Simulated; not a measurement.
# Pb2O: what a guessed cell relaxes into

Where does this trial cell of Pb2O go when cell and atoms are let free?

Method: DFT PBE, scalar-relativistic, plane waves, PAW.

### Step 1. Starting point

Symmetry: Cmc2_1, No. 36, orthorhombic system. Conventional cell: a = 5.474 Å, b = 5.646 Å, c = 5.162 Å, α = 90.00°, β = 90.00°, γ = 90.00°. Around Pb (site symmetry 1) lie 3 O at 2.15 to 2.17 Å. O (site symmetry m) has 6 Pb at 2.15 to 2.17 Å as nearest neighbours.

As a file:

```cif
data_structure
_symmetry_space_group_name_H-M 'Cmc2_1'
_symmetry_Int_Tables_number 36
_cell_length_a 5.4739
_cell_length_b 5.6460
_cell_length_c 5.1618
_cell_angle_alpha 90.000
_cell_angle_beta 90.000
_cell_angle_gamma 90.000
_cell_volume 159.53
loop_
_atom_site_label
_atom_site_type_symbol
_atom_site_symmetry_multiplicity
_atom_site_Wyckoff_symbol
_atom_site_fract_x
_atom_site_fract_y
_atom_site_fract_z
_atom_site_occupancy
Pb1 Pb 8 b 0.25664 0.10065 0.89288 1
O1 O 4 a 0.50000 0.15608 0.21436 1
```

A structure generator made this guess: 3-, 6-connected net, the two elements on its two kinds of vertex (Cmc2_1, No. 36). Lengths come from tabulated atomic sizes and are only a guess.

### Step 2. Probe: one point on a coarse mesh

Input file input.yaml:

```yaml
crystal:
  lattice:
    - [2.73692615, -2.82297569, 0.0]
    - [2.73692615, 2.82297569, 0.0]
    - [0.0, 0.0, 5.1617889]
  atoms:
    - { symbol: Pb, position: [0.35729042, 0.15599247, 0.10712153] }
    - { symbol: Pb, position: [0.64270958, 0.84400753, 0.60712153] }
    - { symbol: Pb, position: [0.15599247, 0.35729042, 0.60712153] }
    - { symbol: Pb, position: [0.84400753, 0.64270958, 0.10712153] }
    - { symbol: O, position: [0.65607952, 0.34392048, 0.78564071] }
    - { symbol: O, position: [0.34392048, 0.65607952, 0.28564071] }
basis:
  ecutwfc: 420
kpoints:
  mp_grid: { grid: [4, 4, 4] }
hamiltonian:
  xc: pbe
scf:
  occupations: { method: gaussian, width: 0.1 }
  lower_state_search: "off"
output:
  forces: true
  stress: true
  eigenvalues: true
```

Started as:

```
$ dft run input.yaml --threads 1 --pin off --max-ram 2560MiB --backend cpu --events-out ev --progress --plain --runs-dir out
```

Standard output, cut to the lines that bear on the results:

```text
[...]
SCF converged after 7 iterations
Free energy (F): -48742.629199 eV
[...]
E sigma→0 (E₀):  -48742.627691 eV
Entropy (-TS):   -0.003015 eV (-0.503 meV/atom)
Fermi energy:    21.244348 eV
[...]
--- Forces (eV/Å), atoms counted from 1 ---
  atom   1  Pb    -2.77962504    -0.48819913    -0.02838717
  atom   2  Pb     2.77962504     0.48819913    -0.02838717
  atom   3  Pb    -2.77962504     0.48819913    -0.02838717
  atom   4  Pb     2.77962504    -0.48819913    -0.02838717
  atom   5  O      0.00000000    -0.69223329     0.05677816
  atom   6  O      0.00000000     0.69223329     0.05677816
[...]
--- Stress (GPa, compression-positive) ---
      148.594980       0.000000       0.000000
        0.000000     121.616328       0.000000
        0.000000       0.000000     121.591556
  P = ⅓ Tr σ = 130.6010 GPa (1306.010 kbar)
--- Band table (eV; the first three rows and the last of 21) ---
[...]
```

It took 8.2 s on 1 thread of Arm Neoverse V1, shared host; peak memory 0.31 GiB.

Read-out: pressure 130.6 GPa, largest force 2.82 eV/Å, gap on this mesh none (metal). A guess like this is first relaxed loosely on the coarse mesh.

(Part 1 of 3 ends here.)
